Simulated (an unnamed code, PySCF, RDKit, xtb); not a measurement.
# C3H8N2SSi2: ranking a sample of isomers, part 2 of 3

A sample of isomers of C3H8N2SSi2 is drawn. Aim: find which of them has the lowest free energy at 298.15 K, then its properties. The sample is small against all isomers, and the most stable one of this formula need not be in it.

xtb, the unnamed code and PySCF; isolated molecules. The steps go on from the part before.

### Step 6. The relaxed candidates

```tsv
label	spin	r2SCAN-D4/def2-SVP (kcal/mol)	B3LYP-D3(BJ)/def2-SVP, relaxed (kcal/mol)	time
c475b	singlet	0.0	0.0	92 s
c627a	singlet	40.8	42.5	26 s
c932a	singlet	45.9	47.6	1.9 min
```

c475b: Bond lengths: C2–C3 1.530 Å, C1–N4 1.162 Å, C3–S6 1.862 Å, C1–Si7 1.872 Å, N5–Si7 1.725 Å, S6–Si7 2.132 Å, C2–Si8 1.907 Å, N5–Si8 1.760 Å, Si7–H9 1.483 Å, N5–H10 1.018 Å, Si8–H11 1.491 Å, Si8–H12 1.492 Å, C2–H13 1.103 Å, C2–H14 1.105 Å, C3–H15 1.099 Å, C3–H16 1.100 Å. Some angles: C2–C3–S6 112.8°, C3–C2–Si8 114.6°, N4–C1–Si7 178.2°, C3–S6–Si7 97.2°, C1–Si7–N5 106.4°, C1–Si7–S6 110.8°, N5–Si7–S6 107.1°, Si7–N5–Si8 125.8°, C2–Si8–N5 109.1°, C2–C3–H15 111.7°.

c627a: Bond lengths: C1–C2 1.384 Å, C1–N4 1.397 Å, C2–N5 1.369 Å, C3–N5 1.294 Å, C1–S6 1.758 Å, C3–S6 1.756 Å, N4–Si7 1.777 Å, N4–Si8 1.774 Å, Si7–H9 1.484 Å, Si7–H10 1.490 Å, Si7–H11 1.489 Å, Si8–H12 1.490 Å, Si8–H13 1.490 Å, Si8–H14 1.484 Å, C2–H15 1.091 Å, C3–H16 1.092 Å. Some angles: C1–C2–N5 116.0°, C2–C1–N4 129.1°, C2–C1–S6 108.5°, N4–C1–S6 122.4°, C1–N4–Si7 117.3°, C1–N4–Si8 120.1°, Si7–N4–Si8 122.6°, C2–N5–C3 112.0°, N5–C3–S6 114.6°, C1–S6–C3 88.9°.

c932a: Bond lengths: C1–C2 1.443 Å, C1–C3 1.385 Å, C1–N4 1.410 Å, C2–N5 1.313 Å, C3–S6 1.724 Å, N5–S6 1.669 Å, N4–Si7 1.769 Å, N4–Si8 1.771 Å, Si7–H9 1.492 Å, Si7–H10 1.484 Å, Si7–H11 1.492 Å, Si8–H12 1.484 Å, Si8–H13 1.491 Å, Si8–H14 1.491 Å, C2–H15 1.094 Å, C3–H16 1.089 Å. Some angles: C1–C2–N5 117.2°, C2–C1–C3 108.8°, C2–C1–N4 124.6°, C3–C1–N4 126.6°, C1–C3–S6 109.7°, C1–N4–Si7 117.8°, C1–N4–Si8 119.7°, Si7–N4–Si8 122.5°, C2–N5–S6 109.6°, C3–S6–N5 94.7°.

### Step 7. Harmonic analysis of the finalists

The lowest few in one piece go on as finalists. In this search the thermal terms come from GFN2-xTB at its own nearest minimum. The first, c475b:

start.xyz reads:

```xyz
16
c475b
C     -2.498426    -2.495255     0.286426
C      1.668725    -0.459718     0.603446
C      0.804028    -1.300978     1.543648
N     -2.838092    -3.604438     0.226879
N     -0.858934    -0.497295    -0.989454
S     -0.722256    -0.401809     2.118355
Si    -1.897762    -0.723966     0.368573
Si     0.761410     0.188202    -0.943187
H     -3.113124     0.120854     0.459474
H     -1.185190    -0.833487    -1.893459
H      1.439773    -0.250328    -2.196791
H      0.746574     1.680000    -0.924572
H      2.074071     0.406471     1.152080
H      2.536593    -1.063066     0.281892
H      1.338666    -1.552618     2.470672
H      0.496651    -2.250706     1.080929
```

Run with:

```
$ xtb start.xyz --gfn 2 --ohess tight
```

What it wrote, shortened:

```text
[...]
         ::                     SUMMARY                     ::
         :::::::::::::::::::::::::::::::::::::::::::::::::::::
         :: total energy             -23.067943507677 Eh    ::
         :: gradient norm              0.000111974212 Eh/a0 ::
         :: HOMO-LUMO gap              3.186866568578 eV    ::
         ::.................................................::
         :: SCC energy               -23.368959285264 Eh    ::
         :: -> isotropic ES            0.052336767870 Eh    ::
         :: -> anisotropic ES          0.003347199899 Eh    ::
         :: -> anisotropic XC          0.021677902374 Eh    ::
         :: -> dispersion             -0.015738421338 Eh    ::
         :: repulsion energy           0.301015777587 Eh    ::
         :: add. restraining           0.000000000000 Eh    ::
         :: total charge              -0.000000000000 e     ::
         :::::::::::::::::::::::::::::::::::::::::::::::::::::
[...]
          | TOTAL ENERGY              -23.067943507674 Eh   |
          | TOTAL ENTHALPY            -22.949901651080 Eh   |
          | TOTAL FREE ENERGY         -22.998148603890 Eh   |
          | GRADIENT NORM               0.000112049475 Eh/α |
[...]
```

### Step 8. Zero-point energy and free-energy terms

As xtb prints them, at 298.15 K, with its own treatment of low modes:

```tsv
label	SMILES	spin	lowest mode (cm⁻¹)	zero-point (kcal/mol)	G − E (kcal/mol)
c475b	N#C[Si@@H]1N[SiH2]CCS1	singlet	24	66.7	43.8
c627a	[SiH3]N([SiH3])c1cncs1	singlet	15	61.9	39.6
c932a	[SiH3]N([SiH3])c1cnsc1	singlet	29i	61.8	40.4
```

c932a keeps an imaginary mode, a small one that points to a nearly free motion; the harmonic terms are rough for it.

### Step 9. Energies at the top level

Single points at CCSD(T)/def2-SVP + MP2/def2-TZVPP - MP2/def2-SVP on the refined geometries decide the order.

c475b, CCSD(T)/def2-SVP:

input.yaml reads:

```yaml
crystal:
  periodic: [false, false, false]
  atoms:
    - {symbol: C, position_ang: [-2.498426, -2.495255, 0.286426]}
    - {symbol: C, position_ang: [1.668725, -0.459718, 0.603446]}
    - {symbol: C, position_ang: [0.804028, -1.300978, 1.543648]}
    - {symbol: "N", position_ang: [-2.838092, -3.604438, 0.226879]}
    - {symbol: N, position_ang: [-0.858934, -0.497295, -0.989454]}
    - {symbol: S, position_ang: [-0.722256, -0.401809, 2.118355]}
    - {symbol: Si, position_ang: [-1.897762, -0.723966, 0.368573]}
    - {symbol: Si, position_ang: [0.761410, 0.188202, -0.943187]}
    - {symbol: H, position_ang: [-3.113124, 0.120854, 0.459474]}
    - {symbol: H, position_ang: [-1.185190, -0.833487, -1.893459]}
    - {symbol: H, position_ang: [1.439773, -0.250328, -2.196791]}
    - {symbol: H, position_ang: [0.746574, 1.680000, -0.924572]}
    - {symbol: H, position_ang: [2.074071, 0.406471, 1.152080]}
    - {symbol: H, position_ang: [2.536593, -1.063066, 0.281892]}
    - {symbol: H, position_ang: [1.338666, -1.552618, 2.470672]}
    - {symbol: H, position_ang: [0.496651, -2.250706, 1.080929]}
basis:
  gaussian: {orbitals: def2-SVP}
correlation: {method: ccsd_t, frozen_orbitals: {Si: 5, H: 0, "N": 1, S: 5, C: 1}}
```

Run with:

```
$ dft run input.yaml --threads 4 --pin off --max-ram 7830MiB --events-out events.jsonl --progress --plain --runs-dir runs
```

What it wrote, shortened:

```text
Warning: RAYON_NUM_THREADS=4 ignored (pool sized by the plan → 4); use --threads N
Functional definition: HF
  name "HF"
[...]
1629 factors; integrals over basis functions are off by at most 1.1e-3 eV
[...]
mean field -32712.74369497 eV, -1202.1711572960 hartree, gradient 1.1e-6 eV, S^2 0.000000; 0 other end points of the search recorded, 0 dependent functions left out
20 core orbitals not correlated: weight in the atoms' cores, before any rotation towards them, 1.000 or more for the frozen orbitals, at most 0.000 for the correlated occupied ones
reference -32712.74369497 eV, -1202.1711572960 hartree; 22, 22 occupied and 122, 122 virtual orbitals, 1629 factors
second order -28.27122199 eV of doubles, -0.00000000 eV of singles
cycle   1  -29.10670217 eV  change   -8.4e-1 eV  update   1.3e-1
[...]
cycle   9  -30.18416915 eV  change   -2.2e-6 eV  update   2.3e-5
perturbative correction -1.09235053 eV, -0.0401431417 hartree
Total energy: -32744.02021465 eV, -1203.3205481945 hartree
```

Wall time 54 s (4 threads of Arm Neoverse V1, shared host); peak memory 1.6 GiB.

### Step 10. c475b at MP2/def2-TZVPP

input.yaml, as its differences from that of step 9:

```diff
@@ -1 +1,4 @@
+basis:
+  gaussian:
+    orbitals: def2-TZVPP
 crystal:
@@ -6,3 +9,3 @@
     - {symbol: C, position_ang: [0.804028, -1.300978, 1.543648]}
-    - {symbol: "N", position_ang: [-2.838092, -3.604438, 0.226879]}
+    - {symbol: N, position_ang: [-2.838092, -3.604438, 0.226879]}
     - {symbol: N, position_ang: [-0.858934, -0.497295, -0.989454]}
@@ -19,4 +22,6 @@
     - {symbol: H, position_ang: [0.496651, -2.250706, 1.080929]}
-basis:
-  gaussian: {orbitals: def2-SVP}
-correlation: {method: ccsd_t, frozen_orbitals: {Si: 5, H: 0, "N": 1, S: 5, C: 1}}
+magnetization:
+  spin_polarized: false
+correlation:
+  method: mp2
+  frozen_orbitals: {Si: 5, H: 0, "N": 1, S: 5, C: 1}
```

Run with:

```
$ dft run input.yaml --threads 4 --pin off --max-ram 7830MiB --events-out events.jsonl --progress --plain --runs-dir runs
```

What it wrote, shortened:

```text
Warning: RAYON_NUM_THREADS=4 ignored (pool sized by the plan → 4); use --threads N
[... 2 set-up lines as earlier in the session ...]
[...]
2310 factors; integrals over basis functions are off by at most 1.0e-3 eV
[...]
mean field -32729.37664084 eV, -1202.7824067826 hartree, gradient 2.4e-6 eV, S^2 0.000000; 0 other end points of the search recorded, 0 dependent functions left out
20 core orbitals not correlated: weight in the atoms' cores, before any rotation towards them, 1.000 or more for the frozen orbitals, at most 0.000 for the correlated occupied ones
reference -32729.37664084 eV, -1202.7824067826 hartree; 22, 22 occupied and 351, 351 virtual orbitals, 2310 factors
second order -35.22510464 eV of doubles, -0.00000000 eV of singles
Total energy: -32764.60174548 eV, -1204.0769055016 hartree
```

Wall time 18 s (4 threads of Arm Neoverse V1, shared host); peak memory 1.7 GiB.

### Step 11. c627a at CCSD(T)/def2-SVP

input.yaml reads:

```yaml
crystal:
  periodic: [false, false, false]
  atoms:
    - {symbol: C, position_ang: [0.552490, -0.805741, 0.037397]}
    - {symbol: C, position_ang: [1.374689, -1.914551, 0.133153]}
    - {symbol: C, position_ang: [2.865897, -0.553798, -0.760759]}
    - {symbol: "N", position_ang: [-0.786357, -0.667239, 0.411718]}
    - {symbol: N, position_ang: [2.657050, -1.750671, -0.316367]}
    - {symbol: S, position_ang: [1.476137, 0.514892, -0.666109]}
    - {symbol: Si, position_ang: [-1.572499, -2.074221, 1.159313]}
    - {symbol: Si, position_ang: [-1.635715, 0.864841, 0.129818]}
    - {symbol: H, position_ang: [-2.962861, -1.667702, 1.480483]}
    - {symbol: H, position_ang: [-1.571911, -3.228038, 0.216967]}
    - {symbol: H, position_ang: [-0.842112, -2.470427, 2.395337]}
    - {symbol: H, position_ang: [-1.631008, 1.194652, -1.322982]}
    - {symbol: H, position_ang: [-0.962020, 1.969630, 0.868411]}
    - {symbol: H, position_ang: [-3.024898, 0.684135, 0.619136]}
    - {symbol: H, position_ang: [1.066903, -2.881940, 0.532382]}
    - {symbol: H, position_ang: [3.808952, -0.187478, -1.171055]}
basis:
  gaussian: {orbitals: def2-SVP}
correlation: {method: ccsd_t, frozen_orbitals: {Si: 5, H: 0, "N": 1, S: 5, C: 1}}
```

Run with:

```
$ dft run input.yaml --threads 4 --pin off --max-ram 7830MiB --events-out events.jsonl --progress --plain --runs-dir runs
```

What it wrote, shortened:

```text
Warning: RAYON_NUM_THREADS=4 ignored (pool sized by the plan → 4); use --threads N
[... 2 set-up lines as earlier in the session ...]
[...]
1626 factors; integrals over basis functions are off by at most 1.2e-3 eV
[...]
mean field -32710.19066850 eV, -1202.0773353036 hartree, gradient 1.6e-6 eV, S^2 0.000000; 0 other end points of the search recorded, 0 dependent functions left out; unrestricted orbitals would lower it
20 core orbitals not correlated: weight in the atoms' cores, before any rotation towards them, 1.000 or more for the frozen orbitals, at most 0.000 for the correlated occupied ones
reference -32710.19066850 eV, -1202.0773353036 hartree; 22, 22 occupied and 122, 122 virtual orbitals, 1626 factors
second order -28.72640880 eV of doubles, -0.00000000 eV of singles
cycle   1  -29.31990179 eV  change   -5.9e-1 eV  update   1.5e-1
[...]
cycle  10  -30.50501841 eV  change    1.5e-5 eV  update   2.4e-5
perturbative correction -1.24364559 eV, -0.0457031324 hartree
Total energy: -32741.93933249 eV, -1203.2440771855 hartree
```

It took 57 s on 4 threads of Arm Neoverse V1, shared host; peak memory 1.6 GiB.

For c627a, c932a the log finds that unrestricted Hartree-Fock orbitals lie lower, a sign to watch the closed-shell reference there.

### Step 12. The ranking

Energies in kcal/mol from c475b; G adds the thermal terms to the CCSD(T)/def2-SVP + MP2/def2-TZVPP - MP2/def2-SVP energy. The columns left of the relaxed level are at the tight-binding geometries.

```tsv
label	SMILES	spin	GFN2-xTB	HF/STO-3G	r2SCAN-D4/def2-SVP	B3LYP-D3(BJ)/def2-SVP	HF/def2-SVP	MP2/def2-SVP	CCSD(T)/def2-SVP + MP2/def2-TZVPP - MP2/def2-SVP	G	share at equilibrium	T1
c475b	N#C[Si@@H]1N[SiH2]CCS1	singlet	0.0	0.0	0.0	0.0	0.0	0.0	0.0	0.0	100.0 %	0.012
c627a	[SiH3]N([SiH3])c1cncs1	singlet	-24.5	58.9	40.8	42.5	58.9	48.4	53.0	48.8	< 0.1 %	0.014
c932a	[SiH3]N([SiH3])c1cnsc1	singlet	-19.3	65.5	45.9	47.6	64.5	52.8	53.5	50.1	< 0.1 %	0.014
```

Lowest found: c475b, `N#C[Si@@H]1N[SiH2]CCS1`, a singlet. Bond lengths: C2–C3 1.530 Å, C1–N4 1.162 Å, C3–S6 1.862 Å, C1–Si7 1.872 Å, N5–Si7 1.725 Å, S6–Si7 2.132 Å, C2–Si8 1.907 Å, N5–Si8 1.760 Å, Si7–H9 1.483 Å, N5–H10 1.018 Å, Si8–H11 1.491 Å, Si8–H12 1.492 Å, C2–H13 1.103 Å, C2–H14 1.105 Å, C3–H15 1.099 Å, C3–H16 1.100 Å. Some angles: C2–C3–S6 112.8°, C3–C2–Si8 114.6°, N4–C1–Si7 178.2°, C3–S6–Si7 97.2°, C1–Si7–N5 106.4°, C1–Si7–S6 110.8°, N5–Si7–S6 107.1°, Si7–N5–Si8 125.8°, C2–Si8–N5 109.1°, C2–C3–H15 111.7°.

```xyz
16

C    -2.4984   -2.4953    0.2864
C     1.6687   -0.4597    0.6034
C     0.8040   -1.3010    1.5436
N    -2.8381   -3.6044    0.2269
N    -0.8589   -0.4973   -0.9895
S    -0.7223   -0.4018    2.1184
Si   -1.8978   -0.7240    0.3686
Si    0.7614    0.1882   -0.9432
H    -3.1131    0.1209    0.4595
H    -1.1852   -0.8335   -1.8935
H     1.4398   -0.2503   -2.1968
H     0.7466    1.6800   -0.9246
H     2.0741    0.4065    1.1521
H     2.5366   -1.0631    0.2819
H     1.3387   -1.5526    2.4707
H     0.4967   -2.2507    1.0809
```

### Step 13. Density, orbitals and dipole (PBE0/def2-SVPD)

input.yaml reads:

```yaml
basis:
  gaussian: {orbitals: def2-SVPD}
crystal:
  periodic: [false, false, false]
  atoms:
    - symbol: C
      position_ang: [-2.498426, -2.495255, 0.286426]
    - symbol: C
      position_ang: [1.668725, -0.459718, 0.603446]
    - symbol: C
      position_ang: [0.804028, -1.300978, 1.543648]
    - symbol: N
      position_ang: [-2.838092, -3.604438, 0.226879]
    - symbol: N
      position_ang: [-0.858934, -0.497295, -0.989454]
    - symbol: S
      position_ang: [-0.722256, -0.401809, 2.118355]
    - symbol: Si
      position_ang: [-1.897762, -0.723966, 0.368573]
    - symbol: Si
      position_ang: [0.761410, 0.188202, -0.943187]
    - symbol: H
      position_ang: [-3.113124, 0.120854, 0.459474]
    - symbol: H
      position_ang: [-1.185190, -0.833487, -1.893459]
    - symbol: H
      position_ang: [1.439773, -0.250328, -2.196791]
    - symbol: H
      position_ang: [0.746574, 1.680000, -0.924572]
    - symbol: H
      position_ang: [2.074071, 0.406471, 1.152080]
    - symbol: H
      position_ang: [2.536593, -1.063066, 0.281892]
    - symbol: H
      position_ang: [1.338666, -1.552618, 2.470672]
    - symbol: H
      position_ang: [0.496651, -2.250706, 1.080929]
output: {forces: true, orbitals: {seedname: orbitals}}
hamiltonian: {xc: {name: PBE0}}
```

Run with:

```
$ dft run input.yaml --threads 4 --pin off --max-ram 7830MiB --events-out events.jsonl --progress --plain --runs-dir runs
```

What it wrote, shortened:

```text
Warning: RAYON_NUM_THREADS=4 ignored (pool sized by the plan → 4); use --threads N
Functional definition: PBE0
  name "PBE0"
[...]
2134 factors; their error is unknown
[...]
mean field -32784.00358221 eV, -1204.7899098505 hartree, gradient 3.6e-5 eV, S^2 0.000000; 0 other end points of the search recorded, 0 dependent functions left out
[...]
reference -32784.00363246 eV, -1204.7899116970 hartree; 42, 42 occupied and 197, 197 virtual orbitals, 2134 factors
[...]
Atom 11 at     0.746574     1.680000    -0.924572 Å, force    -0.023626     0.035991     0.003037 eV/Å
Atom 12 at     2.074071     0.406471     1.152080 Å, force    -0.018482    -0.044238    -0.025948 eV/Å
Atom 13 at     2.536593    -1.063066     0.281892 Å, force    -0.053324     0.021623     0.025341 eV/Å
Atom 14 at     1.338666    -1.552618     2.470672 Å, force    -0.016219     0.023893    -0.034788 eV/Å
Atom 15 at     0.496651    -2.250706     1.080929 Å, force     0.004819     0.029471     0.018737 eV/Å
Dipole moment:     0.578750     0.465600    -0.215525 e Å
```

It took 11 s on 4 threads of Arm Neoverse V1, shared host; peak memory 1.1 GiB.

### Step 14. Electronic excitations (TD-PBE0/def2-SVPD)

An in-house driver calls PySCF's response routines at TD-PBE0/def2-SVPD; it has no typed input.

What it wrote:

```text
coarse grid: 15216 points
cycle   1  E = -1204.5866515439  dE =  6.932e-01  |g| = 5.353e-01  |ddm| = 5.533e+00
cycle   2  E = -1204.4602585071  dE =  1.264e-01  |g| = 9.179e-01  |ddm| = 1.692e+00
cycle   3  E = -1204.6469269964  dE = -1.867e-01  |g| = 2.179e-01  |ddm| = 1.044e+00
cycle   4  E = -1204.6567853070  dE = -9.858e-03  |g| = 6.173e-02  |ddm| = 2.306e-01
cycle   5  E = -1204.6575659903  dE = -7.807e-04  |g| = 1.957e-02  |ddm| = 9.038e-02
cycle   6  E = -1204.6576674537  dE = -1.015e-04  |g| = 3.787e-03  |ddm| = 3.330e-02
cycle   7  E = -1204.6576712603  dE = -3.807e-06  |g| = 8.419e-04  |ddm| = 8.011e-03
final grid: 134184 points
cycle   8  E = -1204.7899868480  dE = -2.494e-05  |g| = 8.512e-03  |ddm| = 9.806e-02
cycle   9  E = -1204.7899651179  dE =  2.173e-05  |g| = 1.252e-02  |ddm| = 2.625e-02
cycle  10  E = -1204.7900047933  dE = -3.968e-05  |g| = 1.547e-03  |ddm| = 1.651e-02
cycle  11  E = -1204.7900052888  dE = -4.956e-07  |g| = 5.858e-04  |ddm| = 2.038e-03
cycle  12  E = -1204.7900053647  dE = -7.583e-08  |g| = 1.490e-04  |ddm| = 8.661e-04
cycle  13  E = -1204.7900053696  dE = -4.959e-09  |g| = 4.647e-05  |ddm| = 2.386e-04
cycle  14  E = -1204.7900053702  dE = -5.598e-10  |g| = 1.262e-05  |ddm| = 9.332e-05
converged SCF energy = -1204.7900053702

Static polarisability (au): isotropic 113.350, principal 102.739 108.713 128.599

Singlet excitations
state   eV       nm        f      main configurations
  1   5.5230    224.5   0.02420   H->L 0.60, H->L+1 0.36
  2   5.6014    221.3   0.00509   H->L+1 0.53, H->L 0.37
  3   5.8629    211.5   0.01107   H-1->L 0.94
  4   6.1060    203.1   0.00603   H-1->L+1 0.93
  5   6.2516    198.3   0.00465   H->L+2 0.70, H->L+3 0.17, H->L+1 0.08
  6   6.6916    185.3   0.03474   H->L+3 0.69, H->L+2 0.21
  7   6.8122    182.0   0.00351   H-1->L+2 0.82
  8   6.8562    180.8   0.00701   H-4->L 0.51, H-2->L 0.12

Triplet excitations (Tamm-Dancoff, eV): 5.1163 5.2135 5.5463
```

The roots found:

```tsv
excited state	energy (eV)	strength
1	5.523	0.0242
2	5.601	0.0051
3	5.863	0.0111
4	6.106	0.0060
5	6.252	0.0046
6	6.692	0.0347
7	6.812	0.0035
8	6.856	0.0070
```

(Continued in part 3 of 3.)
